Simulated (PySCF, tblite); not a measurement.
# C3H9PSeSi: geometry, infrared bands and NMR shifts

Wanted: the infrared bands and NMR shifts of C3H9PSeSi (`[SiH3][C@@H]1CC[P@H]1=[Se]`), by calculation.

Programs: tblite 0.8.0 and PySCF 2.14.0, with density-fitted response routines of our own. Each step states its level of theory. These are calculated values for one molecule in the gas phase, unless marked as measured. Atoms count from 0, in the outputs and in this text.

## (1) Starting geometry

15 atoms, charge 0, multiplicity 1; geometry from: force field or distance geometry start.

Bonds of the start (Å): Si0–C1 1.88, C1–C2 1.50, C2–C3 1.50, C3–P4 1.83, P4–Se5 1.93, P4–C1 1.81, Si0–H6 1.49, Si0–H7 1.47, Si0–H8 1.46, C1–H9 1.12, C2–H10 1.11, C2–H11 1.11, C3–H12 1.11, C3–H13 1.09, P4–H14 1.41.

## (2) Geometry optimisation with GFN2-xTB

The job: settings as JSON, then the geometry in Å.

```
{"job": {"kind": "relax", "xc": "GFN2-xTB", "basis": "xTB"}, "charge": 0, "multiplicity": 1}
Si     1.831400    -0.176800    -0.264500
C      0.086400    -0.836400    -0.075300
C     -0.805300    -0.141400    -1.058400
C     -0.982800     0.968400    -0.061400
P     -0.797800    -0.173700     1.361100
Se    -2.365300    -0.734500     2.334700
H      1.823300     0.852700    -1.335000
H      2.323200     0.416800     0.985900
H      2.774200    -1.209400    -0.679500
H      0.066000    -1.948100    -0.165600
H     -1.694400    -0.770700    -1.259800
H     -0.292800     0.233100    -1.969600
H     -0.127300     1.677100    -0.075100
H     -1.932900     1.511000    -0.087600
H      0.089500     0.339900     2.328300
```

On the command line:

```bash
$ OMP_NUM_THREADS=1 python probes_run.py task.json out
```

One launch serves the whole session: the jobs run in the order shown.

The log of the run:

```text
step      E/eV     max force
  0    -500.86302    5.548
  1    -501.38932    1.234
  2    -501.48718    0.870
  3    -501.60031    0.451
  4    -501.62181    0.479
  5    -501.64779    0.345
  6    -501.66580    0.294
  7    -501.68061    0.302
  8    -501.69323    0.396
  9    -501.70718    0.319
 10    -501.71821    0.279
 11    -501.72550    0.215
 12    -501.73167    0.197
 13    -501.73908    0.196
 14    -501.74685    0.253
 15    -501.75375    0.270
 16    -501.75975    0.213
 17    -501.76526    0.195
 18    -501.77004    0.145
 19    -501.77380    0.133
 20    -501.77644    0.128
 21    -501.77865    0.125
 22    -501.78105    0.119
 23    -501.78365    0.159
 24    -501.78617    0.174
 25    -501.78819    0.131
 26    -501.78961    0.084
 27    -501.79071    0.076
 28    -501.79176    0.109
 29    -501.79295    0.127
 30    -501.79449    0.117
 31    -501.79656    0.101
 32    -501.79907    0.117
 33    -501.80147    0.128
 34    -501.80316    0.107
 35    -501.80413    0.062
 36    -501.80478    0.062
 37    -501.80559    0.076
 38    -501.80675    0.134
 39    -501.80828    0.161
 40    -501.80990    0.130
 41    -501.81146    0.116
 42    -501.81316    0.130
 43    -501.81518    0.133
 44    -501.81725    0.155
 45    -501.81897    0.107
 46    -501.82038    0.086
 47    -501.82177    0.097
 48    -501.82312    0.120
 49    -501.82411    0.105
 50    -501.82477    0.057
 51    -501.82510    0.090
 52    -501.82585    0.090
 53    -501.82651    0.062
 54    -501.82775    0.066
 55    -501.82837    0.075
 56    -501.82960    0.098
 57    -501.83114    0.085
 58    -501.82981    0.305
 59    -501.83432    0.102
 60    -501.83672    0.114
 61    -501.83853    0.385
 62    -501.84376    0.123
 63    -501.84774    0.129
 64    -501.84844    0.471
 65    -501.85549    0.119
 66    -501.85897    0.126
 67    -501.85962    0.500
 68    -501.86773    0.104
 69    -501.87074    0.124
 70    -501.87359    0.426
 71    -501.87876    0.146
 72    -501.88154    0.149
 73    -501.88851    0.484
 74    -501.89524    0.119
 75    -501.89879    0.133
 76    -501.90287    0.346
 77    -501.90701    0.126
 78    -501.90856    0.140
 79    -501.91100    0.119
 80    -501.91217    0.106
 81    -501.91390    0.104
 82    -501.91490    0.088
 83    -501.91595    0.067
 84    -501.91680    0.056
 85    -501.91724    0.060
 86    -501.91763    0.065
 87    -501.91809    0.048
 88    -501.91868    0.047
 89    -501.91900    0.048
 90    -501.91927    0.041
 91    -501.91945    0.029
 92    -501.91964    0.027
 93    -501.91980    0.027
 94    -501.91992    0.024
 95    -501.92002    0.024
 96    -501.92014    0.029
 97    -501.92030    0.037
 98    -501.92049    0.039
 99    -501.92069    0.034
100    -501.92092    0.044
101    -501.92118    0.047
102    -501.92149    0.046
103    -501.92185    0.046
104    -501.92231    0.050
105    -501.92293    0.051
106    -501.92363    0.050
107    -501.92425    0.049
108    -501.92471    0.044
109    -501.92519    0.053
110    -501.92581    0.064
111    -501.92650    0.059
112    -501.92710    0.047
113    -501.92757    0.049
114    -501.92749    0.101
115    -501.92836    0.058
116    -501.92882    0.047
117    -501.92989    0.046
118    -501.93037    0.056
119    -501.93075    0.048
120    -501.93116    0.048
121    -501.93151    0.046
122    -501.93195    0.063
123    -501.93276    0.093
124    -501.93401    0.103
125    -501.93523    0.078
126    -501.93460    0.217
127    -501.93671    0.078
128    -501.93734    0.052
129    -501.93810    0.051
130    -501.93943    0.072
131    -501.93993    0.071
132    -501.94093    0.070
133    -501.94178    0.059
134    -501.94265    0.092
135    -501.94290    0.076
136    -501.94352    0.048
137    -501.94375    0.035
138    -501.94398    0.027
139    -501.94419    0.023
140    -501.94440    0.022
141    -501.94451    0.013
142    -501.94456    0.013
143    -501.94458    0.012
144    -501.94459    0.009
```

Step by step: (not every step is listed)

| step | energy from step 0 (eV) | largest force (eV/Å) |
| --- | --- | --- |
| 0 | 0.0000 | 5.5478 |
| 1 | -0.5263 | 1.2338 |
| 2 | -0.6242 | 0.8704 |
| 3 | -0.7373 | 0.4510 |
| 4 | -0.7588 | 0.4790 |
| 5 | -0.7848 | 0.3451 |
| 6 | -0.8028 | 0.2942 |
| 7 | -0.8176 | 0.3021 |
| 8 | -0.8302 | 0.3959 |
| 21 | -0.9156 | 0.1246 |
| 34 | -0.9401 | 0.1073 |
| 47 | -0.9588 | 0.0965 |
| 60 | -0.9737 | 0.1144 |
| 73 | -1.0255 | 0.4839 |
| 86 | -1.0546 | 0.0652 |
| 99 | -1.0577 | 0.0341 |
| 112 | -1.0641 | 0.0467 |
| 125 | -1.0722 | 0.0783 |
| 138 | -1.0810 | 0.0267 |
| 139 | -1.0812 | 0.0233 |
| 140 | -1.0814 | 0.0223 |
| 141 | -1.0815 | 0.0128 |
| 142 | -1.0815 | 0.0127 |
| 143 | -1.0816 | 0.0124 |
| 144 | -1.0816 | 0.0087 |

Close pairs (by a distance rule), those that changed most:

| bond | before (Å) | after (Å) | change (Å) |
| --- | --- | --- | --- |
| P4–Se5 | 1.929 | 2.073 | +0.144 |
| C1–C2 | 1.498 | 1.544 | +0.045 |
| C1–P4 | 1.812 | 1.852 | +0.040 |
| C2–C3 | 1.502 | 1.539 | +0.037 |
| Si0–C1 | 1.875 | 1.901 | +0.026 |
| C3–P4 | 1.834 | 1.856 | +0.023 |
| C3–H12 | 1.111 | 1.089 | -0.022 |
| C1–H9 | 1.116 | 1.095 | -0.021 |

The end geometry stands in the next job.

## (3) Harmonic vibrations with GFN2-xTB

The job: settings as JSON, then the geometry in Å.

```
{"job": {"kind": "ir", "xc": "GFN2-xTB", "basis": "xTB"}, "charge": 0, "multiplicity": 1}
Si     2.061034    -0.711453    -0.137161
C      0.163870    -0.626223    -0.044769
C     -0.599946     0.207876    -1.095391
C     -1.683899     0.777881    -0.162756
P     -0.609513     0.385905     1.299427
Se    -1.282384    -0.350032     3.116365
H      2.560076     0.667380    -0.142904
H      2.554171    -1.446564     1.022791
H      2.396575    -1.374993    -1.396145
H     -0.268661    -1.629069     0.031246
H     -0.985741    -0.371638    -1.933331
H      0.029175     1.006534    -1.489228
H     -1.982374     1.811878    -0.328934
H     -2.575548     0.147869    -0.134159
H      0.218748     1.512637     1.373035
```

The log of the run:

```text
mode    cm-1     km/mol
  1      71.4      2.28
  2      85.5      0.54
  3     114.0      0.63
  4     140.3      1.61
  5     196.9      1.00
  6     277.1      0.76
  7     380.6      2.11
  8     494.5     13.63
  9     536.6     25.15
 10     578.7     55.15
 11     630.0     14.37
 12     703.6     67.07
 13     708.6     54.02
 14     754.5    156.47
 15     769.9    210.52
 16     779.5    475.74
 17     797.4     19.44
 18     815.1     90.17
 19     864.7     66.09
 20     933.2    156.09
 21     993.2      4.38
 22    1009.3      9.96
 23    1057.8     15.22
 24    1095.8     86.95
 25    1140.4     11.23
 26    1193.4      4.87
 27    1213.1      4.97
 28    1271.4      2.17
 29    1422.0      1.93
 30    1486.7      1.52
 31    2182.9    185.07
 32    2248.3    264.94
 33    2286.0    284.78
 34    2312.7    239.13
 35    2918.3     12.40
 36    2962.2      3.92
 37    2983.5     14.90
 38    2990.8     29.99
 39    2998.6     29.81
```

Which atoms move in the most intense modes:

| cm⁻¹ | km/mol | atoms |
| --- | --- | --- |
| 754 | 156.5 | H7 50 %, H8 41 % |
| 770 | 210.5 | H6 48 %, H7 29 %, H8 12 % |
| 780 | 475.7 | H6 32 %, H8 31 %, H14 15 % |
| 933 | 156.1 | H14 21 %, H12 13 %, H13 11 %, H10 11 % |
| 2183 | 185.1 | H14 96 % |
| 2248 | 264.9 | H6 96 % |
| 2286 | 284.8 | H8 95 % |
| 2313 | 239.1 | H7 95 % |

## (4) Shielding tensors: PBE0/pcSseg-1

Same as in step 3 but for these lines:

```diff
@@ -1,2 +1,2 @@
-{"job": {"kind": "ir", "xc": "GFN2-xTB", "basis": "xTB"}, "charge": 0, "multiplicity": 1}
+{"job": {"kind": "nmr", "xc": "PBE0", "basis": "pcSseg-1"}, "charge": 0, "multiplicity": 1}
 Si     2.061034    -0.711453    -0.137161
```

With the program's defaults for keys left out, this is: GIAO PBE0/pcSseg-1 NMR shielding, non-relativistic, gas phase.

The log of the run:

```text
coarse grid: 57944 points
cycle   1  E = -3151.1034106966  dE = -3.318e-01  |g| = 7.073e-01  |ddm| = 3.740e+00
cycle   2  E = -3151.0912932954  dE =  1.212e-02  |g| = 4.851e-01  |ddm| = 1.350e+00
cycle   3  E = -3151.1374480803  dE = -4.615e-02  |g| = 2.282e-01  |ddm| = 1.049e+00
cycle   4  E = -3151.1519413154  dE = -1.449e-02  |g| = 4.577e-02  |ddm| = 3.616e-01
cycle   5  E = -3151.1522007644  dE = -2.594e-04  |g| = 1.935e-02  |ddm| = 7.349e-02
cycle   6  E = -3151.1523135298  dE = -1.128e-04  |g| = 2.050e-03  |ddm| = 3.312e-02
cycle   7  E = -3151.1523146776  dE = -1.148e-06  |g| = 8.424e-04  |ddm| = 4.174e-03
final grid: 118904 points
cycle   8  E = -3151.1523330462  dE =  3.237e-08  |g| = 1.076e-03  |ddm| = 2.994e-03
cycle   9  E = -3151.1523327788  dE =  2.674e-07  |g| = 1.472e-03  |ddm| = 3.006e-03
cycle  10  E = -3151.1523333516  dE = -5.728e-07  |g| = 1.449e-04  |ddm| = 1.800e-03
cycle  11  E = -3151.1523333569  dE = -5.351e-09  |g| = 2.490e-05  |ddm| = 2.184e-04
cycle  12  E = -3151.1523333571  dE = -1.764e-10  |g| = 4.911e-06  |ddm| = 4.550e-05
converged SCF energy = -3151.1523333571

GIAO shielding tensors (ppm)
atom      isotropic    diamagn.    paramagn.     s11        s22        s33       span
  0 Si     418.263     879.858    -461.595    377.513    417.748    459.526     82.013
  1 C      149.360     260.812    -111.453    118.072    142.434    187.573     69.501
  2 C      165.966     250.415     -84.450    154.564    162.933    180.400     25.836
  3 C      142.315     257.556    -115.241    110.537    138.250    178.157     67.620
  4 P      297.765     963.486    -665.721    148.481    276.213    468.602    320.121
  5 Se    2015.809    2999.662    -983.853   1826.379   2050.946   2170.102    343.723
  6 H       27.926      29.141      -1.215     24.454     26.966     32.359      7.905
  7 H       27.574      28.473      -0.899     23.758     26.193     32.770      9.012
  8 H       27.736      28.707      -0.972     24.092     25.463     33.652      9.560
  9 H       29.429      33.241      -3.812     27.941     28.837     31.509      3.567
 10 H       29.464      31.061      -1.597     25.222     26.224     36.946     11.724
 11 H       29.851      32.298      -2.448     25.982     28.718     34.851      8.869
 12 H       28.927      30.245      -1.318     24.939     26.516     35.327     10.388
 13 H       29.052      31.090      -2.038     25.809     28.544     32.803      6.994
 14 H       24.273      28.706      -4.433     19.686     22.149     30.984     11.298
```

It took 78 s on 1 thread, shared host.

Shifts follow as δ = σ(reference) − σ, with reference shieldings (ppm) from runs at the same level and on the same kind of geometry: ¹H TMS 31.72, ¹³C TMS 186.9, ²⁹Si TMS 349.2, ³¹P H3PO4 318.4, ⁷⁷Se Me2Se 1758. The references are single molecules in the gas phase, so shifts against H2O, NH3, PH3, H3PO4 or CFCl3 are not on the usual liquid scales and can be off by tens of ppm. Atoms listed in one row are averaged.

| atoms | environment | σ (ppm) | δ (ppm) |
| --- | --- | --- | --- |
| C3 | sp3 CH2 bonded to P | 142.3 | 44.6 |
| C1 | sp3 CH bonded to P and Si | 149.4 | 37.6 |
| C2 | sp3 CH2 in a ring | 166.0 | 21.0 |
| H14 | hydrogen on a phosphorus bonded to 2 C, Se, in a 4-membered ring | 24.27 | 7.44 |
| H6, H7, H8 | hydrogen on a silicon bonded to C | 27.75 | 3.97 |
| H12 | hydrogen on an sp3 CH2 bonded to P | 28.93 | 2.79 |
| H13 | hydrogen on an sp3 CH2 bonded to P | 29.05 | 2.66 |
| H9 | hydrogen on an sp3 CH bonded to P and Si | 29.43 | 2.29 |
| H10 | hydrogen on an sp3 CH2 in a ring | 29.46 | 2.25 |
| H11 | hydrogen on an sp3 CH2 in a ring | 29.85 | 1.87 |
| Si0 | silicon bonded to C, 3 H | 418.3 | -69.1 |
| P4 | phosphorus bonded to 2 C, Se, H, in a 4-membered ring | 297.8 | 20.6 |
| Se5 | selenium bonded to P | 2016 | -257 |

Charges from the same density, by scheme (e):

| atoms | Mulliken | IAO | Hirshfeld | ESP fit |
| --- | --- | --- | --- | --- |
| Si0 | 0.55 | 0.60 | 0.32 | 0.30 |
| C1 | -0.73 | -0.60 | -0.15 | -0.12 |
| C2 | -0.17 | -0.26 | -0.07 | -0.17 |
| C3 | -0.40 | -0.48 | -0.11 | -0.02 |
| P4 | 0.51 | 0.85 | 0.28 | -0.17 |
| Se5 | -0.42 | -0.51 | -0.30 | -0.25 |

Mayer bond orders: Si0–C1 0.85, C1–C2 0.96, C2–C3 1.00, C3–P4 0.90, P4–Se5 1.63, P4–C1 0.87.

Ring of atoms C1, C2, C3, P4: NICS(0) -1.8, NICS(1) -1.6, NICS(1)zz 4.8 ppm (means of both faces).

## (5) Summary of results

```
                                                              quantity                                         value
                             strongest single infrared mode (GFN2-xTB)                          780 cm⁻¹, 476 km/mol
                                          zero-point energy (GFN2-xTB)                                 66.3 kcal/mol
                                ¹³C shifts against TMS (PBE0/pcSseg-1)                          44.6, 37.6, 21.0 ppm
¹H shifts against TMS (PBE0/pcSseg-1, means over atoms taken as alike)  7.44, 3.97, 2.79, 2.66, 2.29, 2.25, 1.87 ppm
                               ²⁹Si shifts against TMS (PBE0/pcSseg-1)                                     -69.1 ppm
                              ³¹P shifts against H3PO4 (PBE0/pcSseg-1)                                      20.6 ppm
                             ⁷⁷Se shifts against Me2Se (PBE0/pcSseg-1)                                      -257 ppm
```

Relaxing lowered the energy by 1.082 eV in 144 steps; the close pair that moved most is P4–Se5, from 1.929 to 2.073 Å. No mode is imaginary among the 39: a minimum at this level. The strongest single mode, at 780 cm⁻¹, is carried by H6, H8, H14. GFN2-xTB is a fitted tight-binding method: band positions and strengths are rough. Its intensities can rank the bands wrongly. At PBE0/pcSseg-1: The widest tensor belongs to Se5: span 344 ppm, with a paramagnetic part of -984 ppm. Spin-orbit coupling is left out, which matters for shieldings and couplings at and beside the heavy atoms.
